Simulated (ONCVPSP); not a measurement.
# Mercury: generating and testing an ONCV potential

Task: generate the file, and judge it by its errors in other configurations, its logarithmic derivatives, its ghosts and its cutoff.

Method: ONCVPSP 4.0.1, PBE, scalar-relativistic.

**1. Starting point**

The settings as typed:

```
element                 : mercury (Hg, Z = 80)
type                    : optimised norm-conserving Vanderbilt (ONCV)
frozen core             : [Xe] 4f14
valence charge          : 12
reference configuration : 5d10 6s2
partial waves           : 6s: rc 2.15 bohr, ncon 3, nbas 7, qcut 2.8 1/bohr, 1 projector; p scattering state at 0.07 Ha: rc 2.20 bohr, ncon 5, nbas 9, qcut 3.1 1/bohr, 3 projectors, debl 3.9 Ha; 5d: rc 2.05 bohr, ncon 3, nbas 8, qcut 7 1/bohr, 2 projectors, debl 2.4 Ha; f scattering state at 0.21 Ha: rc 1.75 bohr, ncon 4, nbas 7, qcut 7.4 1/bohr, 2 projectors, debl 1.8 Ha
local potential         : polynomial inside 1.35 bohr (lpopt 5, dvloc0 0 Ha)
core correction         : Teter function, fcfact 3, rcfact 1.25
```

The nodes and maxima of the atom's own shells, from an earlier all-electron run, set the scale for the radii.

All-electron outer shells of the reference configuration (PBE, scalar-relativistic, ld1.x):

| shell | level (eV) | outermost node (bohr) | outermost maximum (bohr) |
| --- | --- | --- | --- |
| 5p | -66.52 | 0.51 | 0.93 |
| 5d | -9.86 | 0.55 | 1.17 |
| 6s | -6.82 | 1.08 | 2.21 |
| 6p | -1.05 | 1.28 | 3.34 |

**2. Generating the potential**

Input file Hg.dat:

```
# ATOM AND REFERENCE CONFIGURATION
# atsym  z   nc   nv     iexc    psfile
  Hg 80.00   12    2        4      upf
#
#   n    l    f
    1    0    2.00
    2    0    2.00
    2    1    6.00
    3    0    2.00
    3    1    6.00
    3    2   10.00
    4    0    2.00
    4    1    6.00
    4    2   10.00
    4    3   14.00
    5    0    2.00
    5    1    6.00
    5    2   10.00
    6    0    2.00
#
# PSEUDOPOTENTIAL AND OPTIMIZATION
# lmax
    3
#
#   l,   rc,      ep,       ncon, nbas, qcut
    0    2.15    0.00    3    7    2.80
    1    2.20    0.07    5    9    3.10
    2    2.05    0.00    3    8    7.00
    3    1.75    0.21    4    7    7.40
#
# LOCAL POTENTIAL
# lloc, lpopt,  rc(5),   dvloc0
    4    5    1.35    0.00
#
# VANDERBILT-KLEINMAN-BYLANDER PROJECTORs
# l, nproj, debl
    0    1    0.90
    1    3    3.90
    2    2    2.40
    3    2    1.80
#
# MODEL CORE CHARGE
# icmod, fcfact, rcfact
    3    3.00    1.25
#
# LOG DERIVATIVE ANALYSIS
# epsh1, epsh2, depsh
   -2.00    5.00    0.02
#
# OUTPUT GRID
# rlmax, drl
    6.00    0.01
#
# TEST CONFIGURATIONS
# ncnf
    4
# nvcnf
#   n    l    f
    2
    5    2   10.00
    6    0    1.00
#
    2
    5    2   10.00
    6    0    0.00
#
    2
    5    2    9.00
    6    0    0.00
#
    3
    5    2   10.00
    6    0    0.00
    6    1    2.00
#
```

Command:

```
oncvpsp.x < Hg.dat > Hg.out
```

What the program wrote to Hg.out (without the consistency checks and plot data):

```text
ONCVPSP  (Optimized Norm-Conservinng Vanderbilt PSeudopotential)
scalar-relativistic version 4.0.1

#   n    l    f        energy (Ha)
    1    0    2.00    -3.0571099E+03
    2    0    2.00    -5.4180786E+02
    2    1    6.00    -4.6712143E+02
    3    0    2.00    -1.2857234E+02
    3    1    6.00    -1.0699901E+02
    3    2   10.00    -8.4329248E+01
    4    0    2.00    -2.8269624E+01
    4    1    6.00    -2.1198520E+01
    4    2   10.00    -1.2816109E+01
    4    3   14.00    -3.5237947E+00
    5    0    2.00    -4.3431259E+00
    5    1    6.00    -2.4444131E+00
    5    2   10.00    -3.6236400E-01
    6    0    2.00    -2.5051602E-01

Reference configufation results
  iterations    27
  all-electron total energy (Ha)   -1.96227115D+04

Begin loop to  construct optimized pseudo wave functions
and semi-local pseudopoentials for all angular momenta

Calculating optimized projector #   1

 for l=   0

    Fraction of norm inside rc  0.325422
    Optimizing pswf for qcut=   2.79 a_B^-1,  ecut=   3.89 Ha
    Residual kinetic energy error=  2.97D-03 Ha

    Energy error per electron        Cutoff
         Ha          eV             Ha
         0.01000     0.27211        2.95
         0.00100     0.02721        7.98
         0.00010     0.00272       28.27
         0.00001     0.00027       53.83

   Wellstate for l =  1  n =  6
     eigenvalue =   0.0700
     asymptotic potential =   0.5700
     half-point radius =  4.6191

   Wellstate for l =  1  n =  8
     eigenvalue =   3.9700
     asymptotic potential =   4.4700
     half-point radius =  3.4448

   Wellstate for l =  1  n = 10
     eigenvalue =   7.8700
     asymptotic potential =   8.3700
     half-point radius =  3.8017

Calculating optimized projector #   1

 for l=   1

    Fraction of norm inside rc  0.181034
    Optimizing pswf for qcut=   3.10 a_B^-1,  ecut=   4.81 Ha
    Residual kinetic energy error=  4.30D-03 Ha

    Energy error per electron        Cutoff
         Ha          eV             Ha
         0.01000     0.27211        1.89
         0.00100     0.02721       41.08
         0.00010     0.00272       52.86
         0.00001     0.00027       58.76

Calculating optimized projector #   2

 for l=   1

    Fraction of norm inside rc  0.148840
    Optimizing pswf for qcut=   3.10 a_B^-1,  ecut=   4.81 Ha
    Residual kinetic energy error=  2.50D-01 Ha

    Energy error per electron        Cutoff
         Ha          eV             Ha
         0.01000     0.27211       61.02
         0.00100     0.02721       70.55
         0.00010     0.00272       76.97
         0.00001     0.00027       94.69

Calculating optimized projector #   3

 for l=   1

    Fraction of norm inside rc  0.107874
    Optimizing pswf for qcut=   3.10 a_B^-1,  ecut=   4.81 Ha
    Residual kinetic energy error=  1.14D+00 Ha

    Energy error per electron        Cutoff
         Ha          eV             Ha
         0.01000     0.27211       60.34
         0.00100     0.02721       86.06
         0.00010     0.00272       94.56
         0.00001     0.00027      113.55

   Wellstate for l =  2  n =  7
     eigenvalue =   2.0376
     asymptotic potential =   2.5376
     half-point radius =  3.8978

Calculating optimized projector #   1

 for l=   2

    Fraction of norm inside rc  0.835336
    Optimizing pswf for qcut=   6.99 a_B^-1,  ecut=  24.45 Ha
    Residual kinetic energy error=  2.03D-06 Ha

    Energy error per electron        Cutoff
         Ha          eV             Ha
         0.01000     0.27211       14.68
         0.00100     0.02721       18.16
         0.00010     0.00272       20.75
         0.00001     0.00027       22.90

Calculating optimized projector #   2

 for l=   2

    Fraction of norm inside rc  0.151614
    Optimizing pswf for qcut=   6.99 a_B^-1,  ecut=  24.45 Ha
    Residual kinetic energy error=  7.81D-06 Ha

    Energy error per electron        Cutoff
         Ha          eV             Ha
         0.01000     0.27211       15.02
         0.00100     0.02721       18.73
         0.00010     0.00272       21.60
         0.00001     0.00027       24.17

   Wellstate for l =  3  n =  5
     eigenvalue =   0.2100
     asymptotic potential =   0.7100
     half-point radius = 13.5627

   Wellstate for l =  3  n =  6
     eigenvalue =   2.0100
     asymptotic potential =   2.5100
     half-point radius =  3.6681

Calculating optimized projector #   1

 for l=   3

    Fraction of norm inside rc  0.000485
    Optimizing pswf for qcut=   7.41 a_B^-1,  ecut=  27.43 Ha
    Residual kinetic energy error=  6.87D-08 Ha

    Energy error per electron        Cutoff
         Ha          eV             Ha
         0.01000     0.27211        0.49
         0.00100     0.02721        1.87
         0.00010     0.00272        7.60
         0.00001     0.00027       15.23

Calculating optimized projector #   2

 for l=   3

    Fraction of norm inside rc  0.255665
    Optimizing pswf for qcut=   7.41 a_B^-1,  ecut=  27.43 Ha
    Residual kinetic energy error=  1.26D-03 Ha

    Energy error per electron        Cutoff
         Ha          eV             Ha
         0.01000     0.27211       20.15
         0.00100     0.02721       28.37
         0.00010     0.00272       74.05
         0.00001     0.00027       87.32

Construct Vanderbilt / Kleinmman-Bylander projectors

B matrix Hermiticity error, ll=   1
   1   2   -2.5778E-04
   1   3   -2.7218E-04
   2   3   -3.3547E-04

  Orthonormal projector coefficients -3.6818E+01  1.0275E+01  1.9898E+00

B matrix Hermiticity error, ll=   2
   1   2   -2.9594E-04

  Orthonormal projector coefficients  3.3622E+00 -7.4424E-01

B matrix Hermiticity error, ll=   3
   1   2    5.7085E-06

  Orthonormal projector coefficients  6.3209E+00  4.0729E-01

Model core correction analysis
  based on d2Exc/dn_idn_j

d2excae - all-electron derivatives

   -1.750156D-02   -8.988719D-03
   -8.987934D-03   -2.359417D-02

d2excps - pseudofunction derivatives with no core correction

   -2.598422D-02   -1.048623D-02
   -1.048529D-02   -2.408690D-02

rms 2nd derivative error    4.378437E-03

rmatch, rhocmatch    1.1603    6.3836

Teter function model core charge with specified parameters

d2excps - pseudofunction derivatives with core correction

   -2.165372D-02   -1.020578D-02
   -1.020489D-02   -2.403742D-02

rms 2nd derivative error    2.258266E-03

Pseudoatom total energy  -41.465146

Diagnostic tests using Vanderbilt-Kleinman-Bylander pseudopotentials
  1 or more projectors used as specified by nproj input data

   l    rcore       rmatch      e in        delta e   norm test  slope test

   0   2.1615979   2.2272287  -0.2505160   0.0000437   1.0000462   1.0064374

   1   2.2007406   2.2675598   0.0700000   0.0000034   1.0000837   1.0000837
   1   2.2007406   2.2675598   3.9700000   0.0000405   1.0001460   1.0001460
   1   2.2007406   2.2675598   7.8700000   0.0001409   1.0003633   1.0003633

   2   2.0605875   2.1231514  -0.3623640  -0.0000188   1.0000973   1.0000817
   2   2.0605875   2.1231514   2.0376360   0.0000065   1.0001815   1.0001815

   3   1.7532570   1.8064897   0.2100000   0.0000214   1.0001045   1.0001045
   3   1.7532570   1.8064897   2.0100000   0.0000303   1.0001677   1.0001677

 Testing for bound ghosts
   n   l    E NL Schr. Eq   E Basis Diag.   E Cutoff

       0                       -5.641763     26.71  WARNING - GHOST(-)
   1   0       -0.250472       -0.246219     26.71

       1                       -5.805532    102.62  WARNING - GHOST(-)
   2   1       -0.038451       -0.000828    102.62

   3   2       -0.362383       -0.362183     81.34

 Testing for highly-localized positive-energy ghosts
       l    <radius>/rc     E Basis Diag.   E Cutoff

       1        0.281405        3.196690    102.62  WARNING - GHOST(+)

       1        0.794309       24.406883    102.62  WARNING - GHOST(+)

       1        0.450114       42.949665    102.62  WARNING - GHOST(+)

Test configuration 0

   n   l     f        eae           eps        diff
   1   0  2.0000-3057.10986604
   2   0  2.0000 -541.80785834
   2   1  6.0000 -467.12143130
   3   0  2.0000 -128.57233851
   3   1  6.0000 -106.99900870
   3   2 10.0000  -84.32924789
   4   0  2.0000  -28.26962435
   4   1  6.0000  -21.19851959
   4   2 10.0000  -12.81610892
   4   3 14.0000   -3.52379465
   5   0  2.0000   -4.34312593
   5   1  6.0000   -2.44441305
   5   2 10.0000   -0.36236400   -0.36238285   -1.88D-05
   6   0  2.0000   -0.25051602   -0.25047232    4.37D-05

    Total energies and differences
      AE_ref= -1.96227115D+04  AE_tst= -1.96227115D+04  dif=  0.00D+00
      PS_ref= -4.14651459D+01  PS_tst= -4.14651459D+01  dif=  2.63D-13
      PSP excitation error= -2.63D-13

Test configuration 1

   n   l     f        eae           eps        diff
   1   0  2.0000-3057.44386625
   2   0  2.0000 -542.13923203
   2   1  6.0000 -467.45285296
   3   0  2.0000 -128.90426274
   3   1  6.0000 -107.33094002
   3   2 10.0000  -84.66095667
   4   0  2.0000  -28.60197174
   4   1  6.0000  -21.53085126
   4   2 10.0000  -13.14835009
   4   3 14.0000   -3.85607981
   5   0  2.0000   -4.67663312
   5   1  6.0000   -2.77914496
   5   2 10.0000   -0.69244221   -0.69160526    8.37D-04
   6   0  1.0000   -0.54069072   -0.54041825    2.72D-04

    Total energies and differences
      AE_ref= -1.96227115D+04  AE_tst= -1.96223187D+04  dif=  3.93D-01
      PS_ref= -4.14651459D+01  PS_tst= -4.10723678D+01  dif=  3.93D-01
      PSP excitation error= -2.45D-06

Test configuration 2

   n   l     f        eae           eps        diff
   1   0  2.0000-3057.81905312
   2   0  2.0000 -542.51082880
   2   1  6.0000 -467.82452372
   3   0  2.0000 -129.27630691
   3   1  6.0000 -107.70299208
   3   2 10.0000  -85.03275087
   4   0  2.0000  -28.97435392
   4   1  6.0000  -21.90318656
   4   2 10.0000  -13.52053633
   4   3 14.0000   -4.22823572
   5   0  2.0000   -5.04935027
   5   1  6.0000   -3.15256313
   5   2 10.0000   -1.05771192   -1.05618382    1.53D-03

    Total energies and differences
      AE_ref= -1.96227115D+04  AE_tst= -1.96216214D+04  dif=  1.09D+00
      PS_ref= -4.14651459D+01  PS_tst= -4.03752287D+01  dif=  1.09D+00
      PSP excitation error=  1.96D-04

Test configuration 3

   n   l     f        eae           eps        diff
   1   0  2.0000-3058.38430857
   2   0  2.0000 -543.07789026
   2   1  6.0000 -468.39159278
   3   0  2.0000 -129.84095612
   3   1  6.0000 -108.26762353
   3   2 10.0000  -85.59784889
   4   0  2.0000  -29.53717488
   4   1  6.0000  -22.46585018
   4   2 10.0000  -14.08309019
   4   3 14.0000   -4.79008108
   5   0  2.0000   -5.60160813
   5   1  6.0000   -3.69512929
   5   2  9.0000   -1.56104635   -1.56133179   -2.85D-04

    Total energies and differences
      AE_ref= -1.96227115D+04  AE_tst= -1.96203158D+04  dif=  2.40D+00
      PS_ref= -4.14651459D+01  PS_tst= -3.90701073D+01  dif=  2.40D+00
      PSP excitation error=  6.47D-04

Test configuration 4

   n   l     f        eae           eps        diff
   1   0  2.0000-3057.26246154
   2   0  2.0000 -541.95733745
   2   1  6.0000 -467.27085345
   3   0  2.0000 -128.72292497
   3   1  6.0000 -107.14958822
   3   2 10.0000  -84.47953976
   4   0  2.0000  -28.42089826
   4   1  6.0000  -21.34974993
   4   2 10.0000  -12.96719957
   4   3 14.0000   -3.67494870
   5   0  2.0000   -4.49584899
   5   1  6.0000   -2.59811878
   5   2 10.0000   -0.50779697   -0.50840581   -6.09D-04
   6   1  2.0000   -0.10547267   -0.10546391    8.75D-06

    Total energies and differences
      AE_ref= -1.96227115D+04  AE_tst= -1.96222493D+04  dif=  4.62D-01
      PS_ref= -4.14651459D+01  PS_tst= -4.10029871D+01  dif=  4.62D-01
      PSP excitation error=  3.08D-06
```

Wall time 5.7 s (1 thread of Intel Xeon Platinum 8488C, shared host).

All-electron and pseudo partial waves u(r) = r·R(r), from the program's wave files:

```csv
r (bohr),5d AE,5d PS,6s AE,6s PS
0.110,0.2921,0.0034,-0.1180,0.0117
0.220,-0.1495,0.0263,0.0586,0.0241
0.330,-0.4362,0.0828,0.2042,0.0384
0.440,-0.3052,0.1780,0.0330,0.0561
0.550,0.0088,0.3068,-0.1861,0.0788
0.660,0.3287,0.4553,-0.3076,0.1079
0.770,0.5822,0.6051,-0.3140,0.1439
0.880,0.7543,0.7372,-0.2364,0.1861
0.990,0.8538,0.8371,-0.1124,0.2330
1.100,0.8968,0.8968,0.0286,0.2830
1.210,0.8997,0.9161,0.1673,0.3347
1.320,0.8759,0.9008,0.2928,0.3873
1.430,0.8357,0.8604,0.4002,0.4408
1.540,0.7861,0.8051,0.4880,0.4947
1.650,0.7322,0.7437,0.5571,0.5476
1.760,0.6770,0.6823,0.6089,0.5965
1.870,0.6228,0.6243,0.6458,0.6374
1.980,0.5707,0.5708,0.6698,0.6668
2.090,0.5215,0.5215,0.6829,0.6826
2.200,0.4756,0.4755,0.6871,0.6871
2.310,0.4330,0.4329,0.6840,0.6840
2.420,0.3937,0.3937,0.6750,0.6750
2.530,0.3577,0.3577,0.6613,0.6613
2.640,0.3248,0.3248,0.6441,0.6441
2.750,0.2947,0.2947,0.6240,0.6240
2.860,0.2673,0.2673,0.6020,0.6020
```

Densities times 4π (e/bohr³); a dash where the program caps the true core:

```csv
r (bohr),pseudo valence,true core,model core
0.110,0.03238,–,18.81
0.330,0.6569,–,16.25
0.550,3.152,–,12.08
0.770,6.245,–,7.652
0.990,7.26,13.74,4.067
1.210,5.885,5.062,1.765
1.430,3.81,1.743,0.5974
1.650,2.252,0.5778,0.1439
1.870,1.347,0.1887,0.01963
2.090,0.836,0.06148,0.0005017
2.310,0.5266,0.0201,0.0002925
2.530,0.3366,0.006618,0.0003058
2.750,0.2178,0.002193,4.15e-05
```

**3. The configuration tests of the same run**

Excitation and ionisation energies from 5d10 6s2, with the error of the potential.

| valence configuration | charge | ΔE all-electron (eV) | error AE − PS (meV) |
| --- | --- | --- | --- |
| 5d10 6s1 | +1 | 10.688 | -0.1 |
| 5d10 6s0 | +2 | 29.663 | +5.3 |
| 5d9 6s0 | +3 | 65.190 | +18 |
| 5d10 6s0 6p2 | 0 | 12.576 | +0.1 |

**4. Does it scatter like the atom?**

Taken from the files of the generation run. The phase is arctan(r·R′/R) of the radial function R, unwrapped, with energies in Ha. A pole is an energy at which the radial function vanishes at the test radius. The pseudo phase is shifted by a multiple of π to meet the all-electron one at the reference energy. Levels narrower than the energy grid can be missing from the poles. The last column is the largest difference on the grid between −0.5 and +0.5 Ha.

```tsv
channel	radius (bohr)	reference (Ha)	poles AE	poles PS	window around the reference with phases within 0.05 rad (Ha)	largest difference near zero (rad)
s	2.19	-0.25	1.63	1.18, 3.60	below 1.1	0.013
p	2.23	0.07	2.66	2.58, 3.23	-1.9 to 3.1	0.006
d	2.09	-0.36	0.06	0.06	the whole range	0.000
f	1.77	0.21	3.69	3.68	the whole range	0.000
```

Phases (rad) along the scan:

```
E (Ha)    s AE    s PS    d AE    d PS
 -1.98   1.184   1.172   1.219   1.219
 -1.62   1.094   1.080   1.144   1.144
 -1.26   0.934   0.916   0.994   0.995
 -0.90   0.590   0.570   0.543   0.543
 -0.54  -0.152  -0.160  -0.820  -0.820
 -0.18  -0.874  -0.874  -1.422  -1.422
  0.18  -1.206  -1.213  -1.621  -1.621
  0.54  -1.364  -1.383  -1.745  -1.744
  0.90  -1.457  -1.494  -1.865  -1.865
  1.26  -1.520  -1.595  -2.034  -2.033
  1.62  -1.570  -1.754  -2.354  -2.354
  1.98  -1.613  -2.797  -3.064  -3.064
  2.34  -1.655  -4.404  -3.859  -3.859
  2.70  -1.701  -4.579  -4.232  -4.232
  3.06  -1.760  -4.649  -4.405  -4.404
  3.42  -1.844  -4.694  -4.502  -4.500
  3.78  -1.994  -4.729  -4.564  -4.563
  4.14  -2.346  -4.762  -4.609  -4.607
  4.50  -3.261  -4.795  -4.644  -4.642
  4.86  -4.046  -4.835  -4.673  -4.670
```

**5. Plane-wave cutoff and ghosts**

Read off the output, the cutoffs (Ha) at which the residual kinetic energy of the hardest occupied pseudo-wave falls to 1 and 0.1 mHa per electron: 18 Ha and 28 Ha.

The program's own ghost test: GHOST(-) flagged for s at -153.5 eV, p at -158.0 eV; GHOST(+) flagged for p at 87.0 eV, p at 664.1 eV, p at 1168.7 eV.

Cutoff (Ha) at which the first wave of each channel reaches a given error (Ha per electron):

```
  error     s     p     d     f
1.0e-02   3.0   1.9  14.7   0.5
3.2e-03   4.0  10.3  16.4   0.9
1.0e-03   8.0  41.1  18.2   1.9
3.2e-04  22.4  48.7  19.4   4.2
1.0e-04  28.3  52.9  20.7   7.6
3.2e-05  38.3  56.1  21.8  11.4
1.0e-05  53.8  58.8  22.9  15.2
```

**6. Outcome**

| quantity | value |
| --- | --- |
| cutoffs for 1 and 0.1 mHa per electron, occupied waves | 18 Ha and 28 Ha |
| bound ghosts | s at -153.52 eV, p at -157.98 eV |
| GHOST(+) flags | p at 87 eV, p at 664 eV, p at 1169 eV |
| largest test error (AE − PS) | +18 meV, for 5d9 6s0 |
| largest phase difference near zero energy, channels read | 0.013 rad |
| rms error of d²Exc/dn², without and with the model core | 4.38 and 2.26 mHa |

In words: A bound ghost (s, p) makes it unfit for use: electrons can fall into a state that the atom doesn't have. The worst unpolarised test, 5d9 6s0, is off by 18 meV on 65.2 eV; by total energies transferability rates as good. Atomic tests can pass in spite of a ghost, since they solve only for the levels asked. By its cutoff, 18 Ha for the looser tolerance, it is of middling hardness. At the looser tolerance the 5d wave is the slowest; 6s needs 8 Ha. That counts occupied waves only; other projectors can need more. Near zero energy the phases of the channels with partial waves agree within 0.013 rad. The program also flags highly localised states, GHOST(+) (p). All of this concerns the isolated atom, not yet a solid.
